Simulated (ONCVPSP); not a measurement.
# Pseudopotential generation for Sc: ONCV, PBE

Do these settings give a usable potential? It is generated, then checked for transferability, scattering, ghosts and hardness.

Method: ONCVPSP 4.0.1, PBE, scalar-relativistic.

### Step 1. Starting point

The settings as typed:

```
element                 : scandium (Sc, Z = 21)
type                    : optimised norm-conserving Vanderbilt (ONCV)
frozen core             : [Ne]
valence charge          : 11
reference configuration : 3s2 3p6 3d1 4s1 (charge +1)
partial waves           : 3s+4s: rc 1.55 bohr, ncon 4, nbas 7, qcut 6.7 1/bohr, 2 projectors; 3p: rc 1.05 bohr, ncon 5, nbas 8, qcut 8.1 1/bohr, 2 projectors, debl 0.4 Ha; 3d: rc 1.85 bohr, ncon 5, nbas 9, qcut 7.7 1/bohr, 2 projectors, debl 3.5 Ha
local potential         : polynomial inside 1.00 bohr (lpopt 4, dvloc0 0 Ha)
core correction         : Teter function, fcfact 3.75, rcfact 1.65
```

### Step 2. The generation run

Sc.dat

```
# ATOM AND REFERENCE CONFIGURATION
# atsym  z   nc   nv     iexc    psfile
  Sc 21.00    3    4        4      upf
#
#   n    l    f
    1    0    2.00
    2    0    2.00
    2    1    6.00
    3    0    2.00
    3    1    6.00
    3    2    1.00
    4    0    1.00
#
# PSEUDOPOTENTIAL AND OPTIMIZATION
# lmax
    2
#
#   l,   rc,      ep,       ncon, nbas, qcut
    0    1.55    0.00    4    7    6.70
    1    1.05    0.00    5    8    8.10
    2    1.85    0.00    5    9    7.70
#
# LOCAL POTENTIAL
# lloc, lpopt,  rc(5),   dvloc0
    4    4    1.00    0.00
#
# VANDERBILT-KLEINMAN-BYLANDER PROJECTORs
# l, nproj, debl
    0    2    1.60
    1    2    0.40
    2    2    3.50
#
# MODEL CORE CHARGE
# icmod, fcfact, rcfact
    3    3.75    1.65
#
# LOG DERIVATIVE ANALYSIS
# epsh1, epsh2, depsh
   -4.00    5.00    0.02
#
# OUTPUT GRID
# rlmax, drl
    6.00    0.01
#
# TEST CONFIGURATIONS
# ncnf
    4
# nvcnf
#   n    l    f
    4
    3    0    2.00
    3    1    6.00
    3    2    1.00
    4    0    2.00
#
    4
    3    0    2.00
    3    1    6.00
    3    2    1.00
    4    0    0.00
#
    4
    3    0    2.00
    3    1    6.00
    3    2    0.00
    4    0    0.00
#
    4
    3    0    2.00
    3    1    6.00
    3    2    1.00
    4    0    1.50
#
```

Command:

```bash
$ oncvpsp.x < Sc.dat > Sc.out
```

What the program wrote to Sc.out (without the consistency checks and plot data):

```text
ONCVPSP  (Optimized Norm-Conservinng Vanderbilt PSeudopotential)
scalar-relativistic version 4.0.1

#   n    l    f        energy (Ha)
    1    0    2.00    -1.6185843E+02
    2    0    2.00    -1.7688712E+01
    2    1    6.00    -1.4526099E+01
    3    0    2.00    -2.2798217E+00
    3    1    6.00    -1.4927755E+00
    3    2    1.00    -3.6630113E-01
    4    0    1.00    -3.5748841E-01

Reference configufation results
  iterations    24
  all-electron total energy (Ha)   -7.63802925D+02

Begin loop to  construct optimized pseudo wave functions
and semi-local pseudopoentials for all angular momenta

Calculating optimized projector #   1

 for l=   0

    Fraction of norm inside rc  0.879747
    Optimizing pswf for qcut=   6.69 a_B^-1,  ecut=  22.41 Ha
    Residual kinetic energy error=  7.94D-05 Ha

    Energy error per electron        Cutoff
         Ha          eV             Ha
         0.01000     0.27211       13.11
         0.00100     0.02721       18.12
         0.00010     0.00272       22.39
         0.00001     0.00027       50.05

Calculating optimized projector #   2

 for l=   0

    Fraction of norm inside rc  0.045134
    Optimizing pswf for qcut=   6.69 a_B^-1,  ecut=  22.41 Ha
    Residual kinetic energy error=  4.07D-05 Ha

    Energy error per electron        Cutoff
         Ha          eV             Ha
         0.01000     0.27211        5.09
         0.00100     0.02721       15.80
         0.00010     0.00272       20.70
         0.00001     0.00027       33.82

WARNING wellstate: negative energy specified for n= 4 l=  1
WARNING scattering state with energy  0.25000000
WARNING will be used for the first projector

   Wellstate for l =  1  n =  4
     eigenvalue =   0.2500
     asymptotic potential =   0.7500
     half-point radius =  2.6400

Calculating optimized projector #   1

 for l=   1

    Fraction of norm inside rc  0.448488
    Optimizing pswf for qcut=   8.08 a_B^-1,  ecut=  32.68 Ha
    Residual kinetic energy error=  9.63D-04 Ha

    Energy error per electron        Cutoff
         Ha          eV             Ha
         0.01000     0.27211       12.55
         0.00100     0.02721       32.30
         0.00010     0.00272      104.65
         0.00001     0.00027      152.78

Calculating optimized projector #   2

 for l=   1

    Fraction of norm inside rc  0.076119
    Optimizing pswf for qcut=   8.08 a_B^-1,  ecut=  32.68 Ha
    Residual kinetic energy error=  4.98D-04 Ha

    Energy error per electron        Cutoff
         Ha          eV             Ha
         0.01000     0.27211       10.96
         0.00100     0.02721       22.15
         0.00010     0.00272      174.26
         0.00001     0.00027      227.19

   Wellstate for l =  2  n =  6
     eigenvalue =   3.1337
     asymptotic potential =   3.6337
     half-point radius =  3.7415

Calculating optimized projector #   1

 for l=   2

    Fraction of norm inside rc  0.653540
    Optimizing pswf for qcut=   7.69 a_B^-1,  ecut=  29.59 Ha
    Residual kinetic energy error=  9.11D-05 Ha

    Energy error per electron        Cutoff
         Ha          eV             Ha
         0.01000     0.27211       20.84
         0.00100     0.02721       25.32
         0.00010     0.00272       30.48
         0.00001     0.00027       78.69

Calculating optimized projector #   2

 for l=   2

    Fraction of norm inside rc  0.133297
    Optimizing pswf for qcut=   7.69 a_B^-1,  ecut=  29.59 Ha
    Residual kinetic energy error=  1.57D-03 Ha

    Energy error per electron        Cutoff
         Ha          eV             Ha
         0.01000     0.27211       24.92
         0.00100     0.02721       31.56
         0.00010     0.00272       95.63
         0.00001     0.00027      111.04

Construct Vanderbilt / Kleinmman-Bylander projectors

B matrix Hermiticity error, ll=   0
   1   2    1.2529E-04

  Orthonormal projector coefficients  8.6334E+00  1.7466E+00

B matrix Hermiticity error, ll=   1
   1   2    1.5273E-04

  Orthonormal projector coefficients  2.2125E+01  2.4229E+00

B matrix Hermiticity error, ll=   2
   1   2    9.0327E-05

  Orthonormal projector coefficients -3.6674E+00 -1.2771E+00

Model core correction analysis
  based on d2Exc/dn_idn_j

d2excae - all-electron derivatives

   -4.128167D-02   -3.753541D-02   -2.421582D-02   -3.224049D-03
   -3.753585D-02   -3.547410D-02   -2.460725D-02   -4.102590D-03
   -2.421628D-02   -2.460754D-02   -2.394869D-02   -1.427071D-02
   -3.221570D-03   -4.097991D-03   -1.426399D-02   -4.372573D-02

d2excps - pseudofunction derivatives with no core correction

   -4.523076D-02   -3.880460D-02   -2.528557D-02   -3.767086D-03
   -3.880555D-02   -3.722331D-02   -2.653554D-02   -4.242431D-03
   -2.528588D-02   -2.653585D-02   -2.527095D-02   -1.422679D-02
   -3.764942D-03   -4.237853D-03   -1.422008D-02   -4.378436D-02

rms 2nd derivative error    1.457481E-03

rmatch, rhocmatch    0.5783   12.1686

Teter function model core charge with specified parameters

d2excps - pseudofunction derivatives with core correction

   -3.567398D-02   -3.393342D-02   -2.350579D-02   -2.784440D-03
   -3.393337D-02   -3.368690D-02   -2.511189D-02   -3.751412D-03
   -2.350586D-02   -2.511209D-02   -2.470094D-02   -1.403769D-02
   -2.781879D-03   -3.746789D-03   -1.403097D-02   -4.368475D-02

rms 2nd derivative error    1.990915E-03

Pseudoatom total energy  -46.578538

Diagnostic tests using Vanderbilt-Kleinman-Bylander pseudopotentials
  1 or more projectors used as specified by nproj input data

   l    rcore       rmatch      e in        delta e   norm test  slope test

   0   1.5517044   1.5988175  -2.2798217  -0.0000017   1.0000985   1.0001008
   0   1.5517044   1.5988175  -0.3574884   0.0000035   1.0000384   1.0000340

   1   1.0518171   1.0837526  -1.4927755  -0.0000145   1.0000944   1.0001590
   1   1.0518171   1.0837526   0.2500000   0.0000151   1.0002622   1.0002622

   2   1.8567285   1.9131028  -0.3663011  -0.0000001   1.0000220   1.0000249
   2   1.8567285   1.9131028   3.1336989   0.0000442   1.0000780   1.0000780

 Testing for bound ghosts
   n   l    E NL Schr. Eq   E Basis Diag.   E Cutoff

   1   0       -2.279823       -2.279814     78.61
   2   0       -0.357485       -0.246123     78.61

   2   1       -1.492790       -1.483284    272.41

   3   2       -0.366301       -0.362992    128.48

 Testing for highly-localized positive-energy ghosts
       l    <radius>/rc     E Basis Diag.   E Cutoff

Test configuration 0

   n   l     f        eae           eps        diff
   1   0  2.0000 -161.85843306
   2   0  2.0000  -17.68871219
   2   1  6.0000  -14.52609926
   3   0  2.0000   -2.27982166   -2.27982333   -1.67D-06
   3   1  6.0000   -1.49277546   -1.49278996   -1.45D-05
   3   2  1.0000   -0.36630113   -0.36630123   -9.82D-08
   4   0  1.0000   -0.35748841   -0.35748491    3.51D-06

    Total energies and differences
      AE_ref= -7.63802925D+02  AE_tst= -7.63802925D+02  dif=  0.00D+00
      PS_ref= -4.65785376D+01  PS_tst= -4.65785376D+01  dif=  1.21D-13
      PSP excitation error= -1.21D-13

Test configuration 1

   n   l     f        eae           eps        diff
   1   0  2.0000 -161.59672778
   2   0  2.0000  -17.43126625
   2   1  6.0000  -14.26828191
   3   0  2.0000   -2.02264824   -2.02217912    4.69D-04
   3   1  6.0000   -1.23568018   -1.23547680    2.03D-04
   3   2  1.0000   -0.11882432   -0.11873125    9.31D-05
   4   0  2.0000   -0.15372740   -0.15372664    7.54D-07

    Total energies and differences
      AE_ref= -7.63802925D+02  AE_tst= -7.64056381D+02  dif= -2.53D-01
      PS_ref= -4.65785376D+01  PS_tst= -4.68320052D+01  dif= -2.53D-01
      PSP excitation error=  1.13D-05

Test configuration 2

   n   l     f        eae           eps        diff
   1   0  2.0000 -162.17493495
   2   0  2.0000  -17.99960394
   2   1  6.0000  -14.83746569
   3   0  2.0000   -2.58722222   -2.58802276   -8.01D-04
   3   1  6.0000   -1.79893168   -1.79932135   -3.90D-04
   3   2  1.0000   -0.65823575   -0.65839257   -1.57D-04

    Total energies and differences
      AE_ref= -7.63802925D+02  AE_tst= -7.63333718D+02  dif=  4.69D-01
      PS_ref= -4.65785376D+01  PS_tst= -4.61092881D+01  dif=  4.69D-01
      PSP excitation error= -4.30D-05

Test configuration 3

   n   l     f        eae           eps        diff
   1   0  2.0000 -162.79307468
   2   0  2.0000  -18.65147297
   2   1  6.0000  -15.48645551
   3   0  2.0000   -3.17624219   -3.17234803    3.89D-03
   3   1  6.0000   -2.37409756   -2.36987947    4.22D-03

    Total energies and differences
      AE_ref= -7.63802925D+02  AE_tst= -7.62419769D+02  dif=  1.38D+00
      PS_ref= -4.65785376D+01  PS_tst= -4.51977024D+01  dif=  1.38D+00
      PSP excitation error=  2.32D-03

Test configuration 4

   n   l     f        eae           eps        diff
   1   0  2.0000 -161.72020870
   2   0  2.0000  -17.55280056
   2   1  6.0000  -14.38998666
   3   0  2.0000   -2.14438724   -2.14411564    2.72D-04
   3   1  6.0000   -1.35748224   -1.35737074    1.11D-04
   3   2  1.0000   -0.23648161   -0.23642991    5.17D-05
   4   0  1.5000   -0.25241518   -0.25240813    7.05D-06

    Total energies and differences
      AE_ref= -7.63802925D+02  AE_tst= -7.63955161D+02  dif= -1.52D-01
      PS_ref= -4.65785376D+01  PS_tst= -4.67307804D+01  dif= -1.52D-01
      PSP excitation error=  6.33D-06
```

It took 5.5 s on 1 thread, shared host.

The projector energies used in the p channel were -1.493, 0.250 Ha; the program set a typed value aside.

All-electron and pseudo partial waves u(r) = r·R(r), from the program's wave files:

```csv
r (bohr),3s AE,3s PS
0.093,0.0220,0.1172
0.185,-0.4906,0.2359
0.278,-0.5123,0.3601
0.370,-0.2223,0.4861
0.463,0.1629,0.6127
0.555,0.5107,0.7311
0.648,0.7794,0.8369
0.740,0.9541,0.9210
0.833,1.0479,0.9792
0.925,1.0755,1.0070
1.018,1.0552,1.0040
1.110,1.0029,0.9722
1.203,0.9303,0.9160
1.295,0.8483,0.8435
1.388,0.7619,0.7609
1.480,0.6775,0.6774
1.573,0.5962,0.5962
1.665,0.5216,0.5216
1.758,0.4529,0.4529
1.850,0.3919,0.3918
1.943,0.3371,0.3370
2.035,0.2893,0.2893
2.128,0.2472,0.2471
2.220,0.2109,0.2109
2.313,0.1793,0.1793
2.405,0.1523,0.1523
```

Densities times 4π (e/bohr³); a dash where the program caps the true core:

```csv
r (bohr),pseudo valence,true core,model core
0.093,3.673,–,44.28
0.278,6.39,–,34.81
0.463,10.12,45.7,21.29
0.648,12.42,5.388,9.854
0.833,11.54,0.6015,3.277
1.018,8.311,0.06597,0.7013
1.203,5.082,0.007268,0.07282
1.388,2.848,0.000809,0.0006594
1.573,1.551,9.101e-05,0.000953
1.758,0.8527,1.037e-05,0.0002626
1.943,0.4856,1.182e-06,6.011e-06
2.128,0.2925,1.205e-07,4.055e-05
2.313,0.1888,0,3.504e-06
```

### Step 3. Transferability, from the output's test configurations

Energies count from the reference configuration 3s2 3p6 3d1 4s1; the error is all-electron less pseudo.

| valence configuration | charge | ΔE all-electron (eV) | error AE − PS (meV) |
| --- | --- | --- | --- |
| 3s2 3p6 3d1 4s2 | 0 | -6.897 | +0.3 |
| 3s2 3p6 3d1 4s0 | +2 | 12.768 | -1.2 |
| 3s2 3p6 3d0 4s0 | +3 | 37.638 | +63 |
| 3s2 3p6 3d1 4s1.5 | +0.5 | -4.143 | +0.2 |

### Step 4. Does it scatter like the atom?

Taken from the files of the generation run. The phase is arctan(r·R′/R) of the radial function R, unwrapped, with energies in Ha. A pole is an energy at which the radial function vanishes at the test radius. The pseudo phase is shifted by a multiple of π to meet the all-electron one at the reference energy. Levels narrower than the energy grid can be missing from the poles. The last column is the largest difference on the grid between −0.5 and +0.5 Ha.

| channel | radius (bohr) | reference (Ha) | poles AE | poles PS | window around the reference with phases within 0.05 rad (Ha) | largest difference near zero (rad) |
| --- | --- | --- | --- | --- | --- | --- |
| s | 1.57 | -0.36 | -1.50 | -1.50 | the whole range | 0.000 |
| p | 1.06 | -1.49 | 3.48 | 3.47 | the whole range | 0.000 |
| d | 1.88 | -0.37 | 0.22 | 0.22 | the whole range | 0.000 |

Phases (rad) along the scan:

```csv
E (Ha),d AE,d PS,s AE,s PS
-3.98,1.325,1.325,0.991,0.991
-3.50,1.302,1.302,0.711,0.711
-3.02,1.270,1.270,-0.080,-0.080
-2.54,1.226,1.226,-1.031,-1.031
-2.06,1.157,1.157,-1.393,-1.393
-1.58,1.029,1.030,-1.553,-1.553
-1.10,0.699,0.700,-1.652,-1.652
-0.62,-0.461,-0.461,-1.732,-1.732
-0.14,-1.342,-1.342,-1.811,-1.811
0.34,-1.625,-1.624,-1.905,-1.905
0.82,-1.822,-1.820,-2.037,-2.038
1.30,-2.110,-2.107,-2.258,-2.259
1.78,-2.877,-2.870,-2.679,-2.684
2.26,-3.943,-3.941,-3.358,-3.368
2.74,-4.333,-4.333,-3.912,-3.922
3.22,-4.491,-4.491,-4.202,-4.210
3.70,-4.578,-4.577,-4.357,-4.365
4.18,-4.636,-4.635,-4.453,-4.460
4.66,-4.681,-4.679,-4.517,-4.525
```

### Step 5. Convergence and ghost test

Read off the output, the cutoffs (Ha) at which the residual kinetic energy of the hardest occupied pseudo-wave falls to 1 and 0.1 mHa per electron: 32 Ha and 105 Ha.

The program's own ghost test: no bound ghost flagged; no localised positive-energy state flagged.

Cutoff (Ha) at which the first wave of each channel reaches a given error (Ha per electron):

```csv
error,s,p,d
1.0e-02,13.1,12.6,20.8
3.2e-03,15.7,24.1,23.2
1.0e-03,18.1,32.3,25.3
3.2e-04,19.9,55.3,27.3
1.0e-04,22.4,104.6,30.5
3.2e-05,34.9,135.5,51.7
1.0e-05,50.1,152.8,78.7
```

### Step 6. Results

| quantity | value |
| --- | --- |
| cutoffs for 1 and 0.1 mHa per electron, occupied waves | 32 Ha and 105 Ha |
| bound ghosts | none found |
| GHOST(+) flags | none at low energy |
| largest test error (AE − PS) | +63 meV, for 3s2 3p6 3d0 4s0 |
| largest phase difference near zero energy, channels read | 0.000 rad |
| rms error of d²Exc/dn², without and with the model core | 1.46 and 1.99 mHa |
| projector energies reset by the program | p: -1.493, 0.250 Ha |

In words: The worst unpolarised test, 3s2 3p6 3d0 4s0, is off by 63 meV on 37.6 eV; by total energies transferability rates as fair. The potential is of middling hardness: the looser tolerance needs 32 Ha. The tighter tolerance needs 105 Ha, and converged work needs a cutoff nearer that. At the looser tolerance the 3p wave is the slowest; 3d needs 25 Ha. It is free of bound ghosts as far as tested. Near zero energy the phases of the channels with partial waves agree within 0.001 rad. These are tests on the free atom; a crystal test is still owed.
